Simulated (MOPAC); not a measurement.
**MNDO run of SbH2I (SMILES [H][Sb]([H])[I])**

Aim: the electrostatic solvation energy at fixed shape (COSMO, dmso) of SbH2I at MNDO, from 2 runs. 

The results are computed with MOPAC 23.2.5.

3 further runs of the same task are left out: 1 that didn't finish, 2 set aside as unsound or not needed.

### Step 1. The molecule

SbH2I: 4 atoms, total charge 0, spin state singlet. As SMILES, `[H][Sb]([H])[I]`. The shape comes from GFN2-xTB, which is rough for such elements, and wasn't checked as a minimum.

Bond lengths: Sb1–I4 2.695 Å, Sb1–H2 1.703 Å, Sb1–H3 1.702 Å. Angles: H2–Sb1–I4 90.5°, H3–Sb1–I4 90.6°, H2–Sb1–H3 88.0°.

### Step 2. The energy at MNDO

mol.mop reads:

```
CHARGE=0 1SCF MNDO THREADS=1 AUX(PRECISION=6)
energy of H2ISb

Sb 0.103120 1 0.190920 1 0.878310 1
H 1.480610 1 0.166700 1 -0.122450 1
H -0.544890 1 1.386340 1 -0.146150 1
I -1.038840 1 -1.743960 1 -0.609710 1
```

Command:

```console
$ mopac mol.mop
```

mol.out:

```text
MOPAC v23.2.5
MNDO CALCULATION RESULTS
[...]
           Empirical Formula: H2 Sb I  =     4 atoms
      MOLECULAR POINT GROUP   :   Cs
[...]
     SCF FIELD WAS ACHIEVED
[...]
          FINAL HEAT OF FORMATION =         39.14229 KCAL/MOL =     163.77135 KJ/MOL
          COSMO AREA              =        115.87 SQUARE ANGSTROMS
          COSMO VOLUME            =        108.11 CUBIC ANGSTROMS
          IONIZATION POTENTIAL    =         10.511703 EV
          HOMO LUMO ENERGIES (EV) =        -10.512 -2.091
          NO. OF FILLED LEVELS    =          7
          MOLECULAR WEIGHT        =        250.6703         POINT GROUP:  Cs
[...]
                             CARTESIAN COORDINATES
   1   Sb        0.103120000     0.190920000     0.878310000
   2    H        1.480610000     0.166700000    -0.122450000
   3    H       -0.544890000     1.386340000    -0.146150000
   4    I       -1.038840000    -1.743960000    -0.609710000
           Empirical Formula: H2 Sb I  =     4 atoms
      MOLECULAR POINT GROUP   :   Cs
[...]
              NET ATOMIC CHARGES AND DIPOLE CONTRIBUTIONS
  ATOM NO.   TYPE          CHARGE      No. of ELECS.   s-Pop       p-Pop
    1         Sb           0.286972        4.7130     1.91185     2.80118
    2          H          -0.082685        1.0827     1.08269
    3          H          -0.082797        1.0828     1.08280
    4          I          -0.121489        7.1215     1.98486     5.13663
 DIPOLE           X         Y         Z       TOTAL
 POINT-CHG.     0.377     0.663     1.673     1.839
 HYBRID         0.428     0.703    -0.590     1.013
 SUM            0.805     1.366     1.083     1.920
[...]
 * JOB ENDED NORMALLY *
[...]
```

It took 0.04 s on 1 thread of AMD EPYC 9R14 (Zen 4), shared host.

### Step 3. A single-point energy at MNDO (COSMO dmso)

h2isb.mop reads:

```
MNDO 1SCF EPS=46.8 AUX(PRECISION=9) THREADS=1
SbH2I

Sb     0.103120 1     0.190920 1     0.878310 1
H      1.480610 1     0.166700 1    -0.122450 1
H     -0.544890 1     1.386340 1    -0.146150 1
I     -1.038840 1    -1.743960 1    -0.609710 1
```

Command:

```console
$ mopac h2isb.mop
```

h2isb.out:

```text
MOPAC v23.2.5
MNDO CALCULATION RESULTS
[...]
           Empirical Formula: H2 Sb I  =     4 atoms
      MOLECULAR POINT GROUP   :   Cs
[...]
     SCF FIELD WAS ACHIEVED
[...]
          FINAL HEAT OF FORMATION =         37.14199 KCAL/MOL =     155.40207 KJ/MOL
          VAN DER WAALS AREA      =        115.87 SQUARE ANGSTROMS
          DIELECTRIC ENERGY       =         -0.12095 EV
          COSMO AREA              =        115.87 SQUARE ANGSTROMS
          COSMO VOLUME            =        108.11 CUBIC ANGSTROMS
          IONIZATION POTENTIAL    =         10.493545 EV
          HOMO LUMO ENERGIES (EV) =        -10.494 -1.959
          NO. OF FILLED LEVELS    =          7
          MOLECULAR WEIGHT        =        250.6703         POINT GROUP:  Cs
[...]
                             CARTESIAN COORDINATES
   1   Sb        0.103120000     0.190920000     0.878310000
   2    H        1.480610000     0.166700000    -0.122450000
   3    H       -0.544890000     1.386340000    -0.146150000
   4    I       -1.038840000    -1.743960000    -0.609710000
           Empirical Formula: H2 Sb I  =     4 atoms
      MOLECULAR POINT GROUP   :   Cs
[...]
              NET ATOMIC CHARGES AND DIPOLE CONTRIBUTIONS
  ATOM NO.   TYPE          CHARGE      No. of ELECS.   s-Pop       p-Pop
    1         Sb           0.426259        4.5737     1.91493     2.65882
    2          H          -0.107940        1.1079     1.10794
    3          H          -0.106843        1.1068     1.10684
    4          I          -0.211477        7.2115     1.98250     5.22897
 DIPOLE           X         Y         Z       TOTAL
 POINT-CHG.     0.778     1.364     2.556     3.000
 HYBRID         0.449     0.737    -0.578     1.039
 SUM            1.227     2.102     1.978     3.136
[...]
 * JOB ENDED NORMALLY *
[...]
```

Wall time 0.04 s (1 thread of AMD EPYC 9R14 (Zen 4), shared host).

### Step 4. Summary of results

At MNDO:

| quantity | value |
| --- | --- |
| gas phase: dipole moment | 1.92 D |
| gas phase: HOMO energy | -10.51 eV |
| gas phase: LUMO energy | -2.09 eV |
| gas phase: HOMO–LUMO gap | 8.42 eV |
| gas phase: heat of formation | 39.1 kcal/mol |
| COSMO, dmso: dipole moment | 3.14 D |
| COSMO, dmso: HOMO energy | -10.49 eV |
| COSMO, dmso: LUMO energy | -1.96 eV |
| COSMO, dmso: HOMO–LUMO gap | 8.54 eV |
| COSMO, dmso: heat of formation | 37.1 kcal/mol |
| energy change from gas to solvent at fixed shape | -0.087 eV |

In words: The solvent model (COSMO, dmso) lowers the energy by 0.09 eV (−2.0 kcal/mol) at the same shape. It holds the electrostatic part alone, without cavity or dispersion terms.
